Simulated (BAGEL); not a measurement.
# One shape, several levels: C3H6B− (SMILES [BH3-]C1C=C1)

Wanted: a comparison of 4 runs (HF/6-31G*, B3LYP/6-31G*, PBE0/6-31G*, RI-MP2/6-31G*) of C3H6B−. 

Program for the calculation: BAGEL 1.2.2.

### Step 1. The molecule

C3H6B− has 10 atoms, charge -1, and is taken as a singlet. As SMILES, `[BH3-]C1C=C1`. Geometry: relaxed at GFN2-xTB.

Bond lengths: B1–C2 1.628 Å, C2–C3 1.516 Å, C2–C4 1.516 Å, C3–C4 1.298 Å, B1–H5 1.229 Å, B1–H6 1.229 Å, B1–H7 1.228 Å, C2–H8 1.109 Å, C3–H9 1.070 Å, C4–H10 1.070 Å. Some angles: B1–C2–C3 124.0°, B1–C2–C4 124.2°, C3–C2–C4 50.7°, C2–C3–C4 64.7°, C2–C4–C3 64.6°, B1–C2–H8 115.8°, C3–C2–H8 113.2°, C4–C2–H8 113.2°, C2–B1–H5 109.7°, C2–B1–H6 109.6°.

### Step 2. A single-point energy at HF/6-31G(d) (density fitting with qzvpp-jkfit, spherical functions) (run 1)

Contents of hf.json:

```json
{ "bagel" : [

{
  "title" : "molecule",
  "basis" : "6-31gs.json",
  "df_basis" : "qzvpp-jkfit",
  "angstrom" : "true",
  "geometry" : [
    { "atom" : "B", "xyz" : [   -1.076770,    0.672890,   -0.527540 ] },
    { "atom" : "C", "xyz" : [   -0.112890,   -0.514120,    0.032550 ] },
    { "atom" : "C", "xyz" : [    0.926250,   -0.321210,    1.118730 ] },
    { "atom" : "C", "xyz" : [    1.398970,   -0.506280,   -0.076040 ] },
    { "atom" : "H", "xyz" : [   -1.387440,    0.438180,   -1.693660 ] },
    { "atom" : "H", "xyz" : [   -2.103130,    0.725060,    0.147380 ] },
    { "atom" : "H", "xyz" : [   -0.499300,    1.755200,   -0.470930 ] },
    { "atom" : "H", "xyz" : [   -0.546270,   -1.534550,    0.017800 ] },
    { "atom" : "H", "xyz" : [    1.135880,   -0.145260,    2.153590 ] },
    { "atom" : "H", "xyz" : [    2.264690,   -0.569920,   -0.701880 ] }
  ]
},
{ "title" : "hf", "charge" : -1 },
{ "title" : "print", "file" : "orbitals.molden", "orbitals" : "true" }

]}
```

The basis set 6-31G* is read from a file made from the Basis Set Exchange's data (not shown).

Launch:

```
BAGEL_NUM_THREADS=1 BAGEL hf.json > hf.out
```

The log of the run:

```text
* using 1 threads per process

  ===============================================================
  ===============================================================

  *** Geometry ***

  { "atom" : "B", "xyz" : [     -2.034800,      1.271578,     -0.996906 ] },
  { "atom" : "C", "xyz" : [     -0.213331,     -0.971546,      0.061511 ] },
  { "atom" : "C", "xyz" : [      1.750359,     -0.606999,      2.114093 ] },
  { "atom" : "C", "xyz" : [      2.643670,     -0.956731,     -0.143695 ] },
  { "atom" : "H", "xyz" : [     -2.621882,      0.828040,     -3.200554 ] },
  { "atom" : "H", "xyz" : [     -3.974340,      1.370165,      0.278508 ] },
  { "atom" : "H", "xyz" : [     -0.943540,      3.316847,     -0.889929 ] },
  { "atom" : "H", "xyz" : [     -1.032301,     -2.899879,      0.033637 ] },
  { "atom" : "H", "xyz" : [      2.146502,     -0.274502,      4.069695 ] },
  { "atom" : "H", "xyz" : [      4.279644,     -1.076993,     -1.326361 ] },

  Number of auxiliary basis functions:      408

  Since a DF basis is specified, we compute 2- and 3-index integrals:
    o Being stored without compression. Storage requirement is 0.015 GB

  Number of basis functions:       68
  Number of electrons      :       29

    * METHOD: MOLECULE                             0.13

  *** RHF ***

  === Nuclear Repulsion ===
    99.5209822449

      * DIIS with orbital gradients will be used.

  === RHF iteration (6-31gs.json) ===
      0       -141.47687836          0.01974467           0.02
      1       -141.60988383          0.00818688           0.02
      2       -141.63128755          0.00202933           0.02
      3       -141.63282626          0.00038021           0.02
      4       -141.63289752          0.00009062           0.02
      5       -141.63290278          0.00002343           0.02
      6       -141.63290311          0.00000800           0.02
      7       -141.63290315          0.00000186           0.02
      8       -141.63290316          0.00000051           0.02
      9       -141.63290316          0.00000021           0.02
     10       -141.63290316          0.00000007           0.02
     11       -141.63290316          0.00000002           0.02
     12       -141.63290316          0.00000001           0.02
    * SCF iteration converged.

    * Permanent dipole moment:
           (   -2.114699,     1.291006,    -1.031580) a.u.

    * METHOD: HF                                   0.38

    * METHOD: PRINT                                0.01

  ===============================================================
```

Wall time 0.64 s (1 thread of Arm Neoverse V2, shared host).

### Step 3. A single-point energy at B3LYP/6-31G(d) (density fitting with qzvpp-jkfit, spherical functions) (run 2)

Contents of input.json:

```json
{ "bagel": [

{
  "title": "molecule",
  "basis": "6-31gs.json",
  "df_basis": "qzvpp-jkfit",
  "angstrom": true,
  "geometry": [
    { "atom": "B", "xyz": [      -1.076770,       0.672890,      -0.527540 ] },
    { "atom": "C", "xyz": [      -0.112890,      -0.514120,       0.032550 ] },
    { "atom": "C", "xyz": [       0.926250,      -0.321210,       1.118730 ] },
    { "atom": "C", "xyz": [       1.398970,      -0.506280,      -0.076040 ] },
    { "atom": "H", "xyz": [      -1.387440,       0.438180,      -1.693660 ] },
    { "atom": "H", "xyz": [      -2.103130,       0.725060,       0.147380 ] },
    { "atom": "H", "xyz": [      -0.499300,       1.755200,      -0.470930 ] },
    { "atom": "H", "xyz": [      -0.546270,      -1.534550,       0.017800 ] },
    { "atom": "H", "xyz": [       1.135880,      -0.145260,       2.153590 ] },
    { "atom": "H", "xyz": [       2.264690,      -0.569920,      -0.701880 ] }
  ]
},

{ "title": "ks", "xc_func": "b3lyp", "charge": -1 },

{ "title": "print", "file": "orbitals.molden", "orbitals": true }

]}
```

The basis set 6-31G* is read from a file made from the Basis Set Exchange's data (not shown).

Launch:

```
BAGEL_NUM_THREADS=1 BAGEL input.json > input.out
```

The log of the run:

```text
* using 1 threads per process

  ===============================================================
  ===============================================================

  *** Geometry ***

  { "atom" : "B", "xyz" : [     -2.034800,      1.271578,     -0.996906 ] },
  { "atom" : "C", "xyz" : [     -0.213331,     -0.971546,      0.061511 ] },
  { "atom" : "C", "xyz" : [      1.750359,     -0.606999,      2.114093 ] },
  { "atom" : "C", "xyz" : [      2.643670,     -0.956731,     -0.143695 ] },
  { "atom" : "H", "xyz" : [     -2.621882,      0.828040,     -3.200554 ] },
  { "atom" : "H", "xyz" : [     -3.974340,      1.370165,      0.278508 ] },
  { "atom" : "H", "xyz" : [     -0.943540,      3.316847,     -0.889929 ] },
  { "atom" : "H", "xyz" : [     -1.032301,     -2.899879,      0.033637 ] },
  { "atom" : "H", "xyz" : [      2.146502,     -0.274502,      4.069695 ] },
  { "atom" : "H", "xyz" : [      4.279644,     -1.076993,     -1.326361 ] },

  Number of auxiliary basis functions:      408

  Since a DF basis is specified, we compute 2- and 3-index integrals:
    o Being stored without compression. Storage requirement is 0.015 GB

  Number of basis functions:       68
  Number of electrons      :       29

    * METHOD: MOLECULE                             0.13

  *** Kohn-Sham DFT ***

    * Removing 19092 points whose weight is below 1.00e-10
    * Grid points: 129968

  === Nuclear Repulsion ===
    99.5209822449

       - DIIS with orbital gradients will be used.

  === KS iteration (b3lyp / 6-31gs.json) ===
      0       -105.01092823          0.17605761           0.23
      1        -83.82342248          0.14819952           0.23
      2        -78.18618748          0.21499551           0.23
      3       -126.82425731          0.13154749           0.23
      4       -130.59087205          0.11113953           0.23
      5       -137.45437284          0.08425854           0.23
      6       -142.36440529          0.03024230           0.23
      7       -142.61244505          0.01301611           0.23
      8       -142.66305203          0.00427740           0.23
      9       -142.66942408          0.00060878           0.23
     10       -142.66950073          0.00051031           0.23
     11       -142.66957889          0.00015513           0.23
     12       -142.66958429          0.00008370           0.23
     13       -142.66958640          0.00000679           0.22
     14       -142.66958642          0.00000150           0.23
     15       -142.66958642          0.00000034           0.23
     16       -142.66958642          0.00000012           0.23
     17       -142.66958642          0.00000009           0.23
     18       -142.66958642          0.00000003           0.22
     19       -142.66958642          0.00000003           0.23
     20       -142.66958642          0.00000000           0.23
    * SCF iteration converged.

    * Permanent dipole moment:
           (   -2.042837,     1.260879,    -0.998684) a.u.

    * METHOD: KS                                   5.35

    * METHOD: PRINT                                0.01

  ===============================================================
```

Wall time 5.7 s (1 thread of Arm Neoverse V2, shared host); peak memory 0.4 GiB.

### Step 4. A single-point energy at PBE0/6-31G(d) (density fitting with qzvpp-jkfit, spherical functions) (run 3)

Contents of job.json:

```json
{ "bagel" : [

{
  "title" : "molecule",
  "basis" : "6-31gs.json",
  "df_basis" : "qzvpp-jkfit",
  "angstrom" : true,
  "geometry" : [
    { "atom" : "B", "xyz" : [   -1.076770,    0.672890,   -0.527540 ] },
    { "atom" : "C", "xyz" : [   -0.112890,   -0.514120,    0.032550 ] },
    { "atom" : "C", "xyz" : [    0.926250,   -0.321210,    1.118730 ] },
    { "atom" : "C", "xyz" : [    1.398970,   -0.506280,   -0.076040 ] },
    { "atom" : "H", "xyz" : [   -1.387440,    0.438180,   -1.693660 ] },
    { "atom" : "H", "xyz" : [   -2.103130,    0.725060,    0.147380 ] },
    { "atom" : "H", "xyz" : [   -0.499300,    1.755200,   -0.470930 ] },
    { "atom" : "H", "xyz" : [   -0.546270,   -1.534550,    0.017800 ] },
    { "atom" : "H", "xyz" : [    1.135880,   -0.145260,    2.153590 ] },
    { "atom" : "H", "xyz" : [    2.264690,   -0.569920,   -0.701880 ] }
  ]
},
{
  "title" : "ks",
  "xc_func" : "pbe0",
  "charge" : -1
},
{
  "title" : "print",
  "file" : "orbitals.molden",
  "orbitals" : true
}

]}
```

The basis set 6-31G* is read from a file made from the Basis Set Exchange's data (not shown).

Launch:

```
BAGEL_NUM_THREADS=1 BAGEL job.json > job.out
```

The log of the run:

```text
* using 1 threads per process

  ===============================================================
  ===============================================================

  *** Geometry ***

  { "atom" : "B", "xyz" : [     -2.034800,      1.271578,     -0.996906 ] },
  { "atom" : "C", "xyz" : [     -0.213331,     -0.971546,      0.061511 ] },
  { "atom" : "C", "xyz" : [      1.750359,     -0.606999,      2.114093 ] },
  { "atom" : "C", "xyz" : [      2.643670,     -0.956731,     -0.143695 ] },
  { "atom" : "H", "xyz" : [     -2.621882,      0.828040,     -3.200554 ] },
  { "atom" : "H", "xyz" : [     -3.974340,      1.370165,      0.278508 ] },
  { "atom" : "H", "xyz" : [     -0.943540,      3.316847,     -0.889929 ] },
  { "atom" : "H", "xyz" : [     -1.032301,     -2.899879,      0.033637 ] },
  { "atom" : "H", "xyz" : [      2.146502,     -0.274502,      4.069695 ] },
  { "atom" : "H", "xyz" : [      4.279644,     -1.076993,     -1.326361 ] },

  Number of auxiliary basis functions:      408

  Since a DF basis is specified, we compute 2- and 3-index integrals:
    o Being stored without compression. Storage requirement is 0.015 GB

  Number of basis functions:       68
  Number of electrons      :       29

    * METHOD: MOLECULE                             0.13

  *** Kohn-Sham DFT ***

    * Removing 19092 points whose weight is below 1.00e-10
    * Grid points: 129968

  === Nuclear Repulsion ===
    99.5209822449

       - DIIS with orbital gradients will be used.

  === KS iteration (pbe0 / 6-31gs.json) ===
      0       -104.81127853          0.17550200           0.24
      1        -84.23090745          0.14786096           0.23
      2        -78.76958184          0.21359216           0.23
      3       -127.24855136          0.12754275           0.23
      4       -130.88953873          0.10681177           0.23
      5       -139.35994263          0.08531191           0.23
      6       -142.16082066          0.03136081           0.23
      7       -142.44327779          0.00915970           0.23
      8       -142.46884684          0.00543597           0.24
      9       -142.47622749          0.00311421           0.23
     10       -142.47837952          0.00162095           0.23
     11       -142.47923835          0.00028490           0.23
     12       -142.47926360          0.00002808           0.23
     13       -142.47926385          0.00000462           0.23
     14       -142.47926386          0.00000138           0.23
     15       -142.47926386          0.00000084           0.23
     16       -142.47926386          0.00000031           0.23
     17       -142.47926386          0.00000016           0.23
     18       -142.47926386          0.00000006           0.23
     19       -142.47926386          0.00000002           0.23
     20       -142.47926386          0.00000000           0.23
    * SCF iteration converged.

    * Permanent dipole moment:
           (   -2.057279,     1.264358,    -1.005003) a.u.

    * METHOD: KS                                   5.42

    * METHOD: PRINT                                0.01

  ===============================================================
```

It took 5.7 s on 1 thread of Arm Neoverse V2, shared host; peak memory 0.4 GiB.

### Step 5. The energy at RI-MP2/6-31G(d) (density fitting with qzvpp-jkfit, spherical functions) (run 4)

Contents of job.json:

```json
{ "bagel" : [

{
  "title" : "molecule",
  "basis" : "6-31gs.json",
  "df_basis" : "qzvpp-jkfit",
  "angstrom" : true,
  "geometry" : [
    { "atom" : "B", "xyz" : [      -1.076770,       0.672890,      -0.527540 ] },
    { "atom" : "C", "xyz" : [      -0.112890,      -0.514120,       0.032550 ] },
    { "atom" : "C", "xyz" : [       0.926250,      -0.321210,       1.118730 ] },
    { "atom" : "C", "xyz" : [       1.398970,      -0.506280,      -0.076040 ] },
    { "atom" : "H", "xyz" : [      -1.387440,       0.438180,      -1.693660 ] },
    { "atom" : "H", "xyz" : [      -2.103130,       0.725060,       0.147380 ] },
    { "atom" : "H", "xyz" : [      -0.499300,       1.755200,      -0.470930 ] },
    { "atom" : "H", "xyz" : [      -0.546270,      -1.534550,       0.017800 ] },
    { "atom" : "H", "xyz" : [       1.135880,      -0.145260,       2.153590 ] },
    { "atom" : "H", "xyz" : [       2.264690,      -0.569920,      -0.701880 ] }
  ]
},

{ "title" : "hf", "charge" : -1 },

{ "title" : "mp2", "charge" : -1, "ncore" : 4 }

]}
```

The basis set 6-31G* is read from a file made from the Basis Set Exchange's data (not shown).

Launch:

```
BAGEL_NUM_THREADS=1 BAGEL job.json > job.out
```

The log of the run:

```text
* using 1 threads per process

  ===============================================================
  ===============================================================

  *** Geometry ***

  { "atom" : "B", "xyz" : [     -2.034800,      1.271578,     -0.996906 ] },
  { "atom" : "C", "xyz" : [     -0.213331,     -0.971546,      0.061511 ] },
  { "atom" : "C", "xyz" : [      1.750359,     -0.606999,      2.114093 ] },
  { "atom" : "C", "xyz" : [      2.643670,     -0.956731,     -0.143695 ] },
  { "atom" : "H", "xyz" : [     -2.621882,      0.828040,     -3.200554 ] },
  { "atom" : "H", "xyz" : [     -3.974340,      1.370165,      0.278508 ] },
  { "atom" : "H", "xyz" : [     -0.943540,      3.316847,     -0.889929 ] },
  { "atom" : "H", "xyz" : [     -1.032301,     -2.899879,      0.033637 ] },
  { "atom" : "H", "xyz" : [      2.146502,     -0.274502,      4.069695 ] },
  { "atom" : "H", "xyz" : [      4.279644,     -1.076993,     -1.326361 ] },

  Number of auxiliary basis functions:      408

  Since a DF basis is specified, we compute 2- and 3-index integrals:
    o Being stored without compression. Storage requirement is 0.015 GB

  Number of basis functions:       68
  Number of electrons      :       29

    * METHOD: MOLECULE                             0.13

  *** RHF ***

  === Nuclear Repulsion ===
    99.5209822449

      * DIIS with orbital gradients will be used.

  === RHF iteration (6-31gs.json) ===
      0       -141.47687836          0.01974467           0.02
      1       -141.60988383          0.00818688           0.02
      2       -141.63128755          0.00202933           0.02
      3       -141.63282626          0.00038021           0.02
      4       -141.63289752          0.00009062           0.02
      5       -141.63290278          0.00002343           0.02
      6       -141.63290311          0.00000800           0.02
      7       -141.63290315          0.00000186           0.02
      8       -141.63290316          0.00000051           0.02
      9       -141.63290316          0.00000021           0.02
     10       -141.63290316          0.00000007           0.02
     11       -141.63290316          0.00000002           0.02
     12       -141.63290316          0.00000001           0.02
    * SCF iteration converged.

    * Permanent dipole moment:
           (   -2.114699,     1.291006,    -1.031580) a.u.

    * METHOD: HF                                   0.38

  *** RHF ***

  === Nuclear Repulsion ===
    99.5209822449

      * DIIS with orbital gradients will be used.

  === RHF iteration (6-31gs.json) ===
      0       -141.63290316          0.00000000           0.02
    * SCF iteration converged.

    * Permanent dipole moment:
           (   -2.114699,     1.291007,    -1.031580) a.u.

  === DF-MP2 calculation ===

    * freezing 4 orbitals
    * 3-index integral transformation done
    * assembly done

      MP2 correlation energy:   -0.4787861923      0.02

      MP2 total energy:       -142.1116893495

    * METHOD: MP2                                  0.08

  ===============================================================
```

It took 0.72 s on 1 thread of Arm Neoverse V2, shared host.

### Step 6. All runs side by side

```csv
run,level,frozen core orbitals,energy (Eh),HOMO energy (eV),LUMO energy (eV),HOMO–LUMO gap (eV),wall time
1,"HF/6-31G* (density fitting with qzvpp-jkfit, spherical functions)",–,-141.632903,-3.43,9.71,13.14,0.64 s
2,"B3LYP/6-31G* (density fitting with qzvpp-jkfit, spherical functions)",–,-142.669586,-0.39,5.39,5.78,5.7 s
3,"PBE0/6-31G* (density fitting with qzvpp-jkfit, spherical functions)",–,-142.479264,-0.66,5.56,6.21,5.7 s
4,"RI-MP2/6-31G* (density fitting with qzvpp-jkfit, spherical functions)",4,-142.111689,–,–,–,0.72 s
```

### Step 7. Outcome

| quantity | value |
| --- | --- |
| run 4: total energy | -142.11169 Eh |
| run 4: correlation energy (4 core orbitals frozen) | -478.8 mEh |

Over runs 1, 2, 3 the HOMO–LUMO gap runs from 5.78 eV (B3LYP/6-31G*) to 13.14 eV (HF/6-31G*). Exact exchange widens orbital gaps. The empty levels of an anion lie above zero and hang on the basis. Totals of different functionals can't be ranked against each other. All runs together took 13 s, the longest 5.7 s.
